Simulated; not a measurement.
# HfO2: the cost of one run

Program: an electronic-structure code. Level of theory: DFT LDA, scalar-relativistic, plane waves, PAW. These are calculated values, not measurements.

### 1 The starting structure

The structure is tetragonal, space group P4_2/mnm (No. 136). The conventional cell has a = 4.789 Å, b = 4.789 Å, c = 3.186 Å, α = 90.00°, β = 90.00°, γ = 90.00°. Around Hf (site symmetry mmm) lie 6 O at 2.06 to 2.07 Å. O (site symmetry m2m) is surrounded by 3 Hf at 2.06 to 2.07 Å.

As a file:

```cif
data_structure
_symmetry_space_group_name_H-M 'P 1'
_symmetry_Int_Tables_number 1
_cell_length_a 4.7889
_cell_length_b 4.7889
_cell_length_c 3.1858
_cell_angle_alpha 90.000
_cell_angle_beta 90.000
_cell_angle_gamma 90.000
_cell_volume 73.06
loop_
_atom_site_label
_atom_site_type_symbol
_atom_site_fract_x
_atom_site_fract_y
_atom_site_fract_z
_atom_site_occupancy
Hf1 Hf 0.00000 0.00000 0.00000 1
Hf2 Hf 0.50000 0.50000 0.50000 1
O1 O 0.19511 0.80489 0.50000 1
O2 O 0.30489 0.30489 0.00000 1
O3 O 0.69511 0.69511 0.00000 1
O4 O 0.80489 0.19511 0.50000 1
```

It goes back to an entry of the Materials Project, which need not be the stable form.

This cell was relaxed beforehand with the same method: volume 12.18 Å³/atom, gap on the mesh 3.88 eV.

### 2 The reference cell

Reference values: F = -33185.8708 eV; pressure -0.01 GPa; largest force 0.000 eV/Å; gap on the mesh 3.88 eV. It was computed beforehand with the settings of the runs below.

### 3 The scan: random displacements

All atoms are moved at random with no net shift, in some cells together with a random strain.

### 4 At rms move = 0.149 Å

Input file input.yaml:

```yaml
crystal:
  lattice:
    - [5.0226519351, -0.1878560903, 0.0137669394]
    - [-0.1878560903, 4.4576651488, -0.1903367175]
    - [0.0091584664, -0.1266216399, 3.1973500293]
  atoms:
    - { symbol: Hf, position: [0.0310405157, 0.0010115116, -0.0174676306] }
    - { symbol: Hf, position: [0.4699417441, 0.4920592316, 0.4913314512] }
    - { symbol: O, position: [0.1943574647, 0.7865138, 0.5596211751] }
    - { symbol: O, position: [0.324158964, 0.3192997043, -0.0145284185] }
    - { symbol: O, position: [0.6998267977, 0.7041003814, 0.0112702277] }
    - { symbol: O, position: [0.7806745138, 0.1970153711, 0.469773195] }
basis:
  ecutwfc: 420
kpoints:
  mp_grid: { grid: [6, 6, 8] }
hamiltonian:
  xc: lda
scf:
  occupations: { method: gaussian, width: 0.05 }
output:
  forces: true
  stress: true
  eigenvalues: true
  write_density: true
  write_potential: true
  elf: true
  volumetric_format: npy
```

Started as:

```bash
dft run input.yaml --threads 1 --pin off --max-ram 2560MiB --backend cpu --events-out ev --progress --plain --runs-dir out
```

**Question.** How long does this run take on 1 thread of Oxide Virtual Turin-like (Zen 5), shared host, and how much memory does it need?

About 45 s, with a peak of 0.58 GiB.
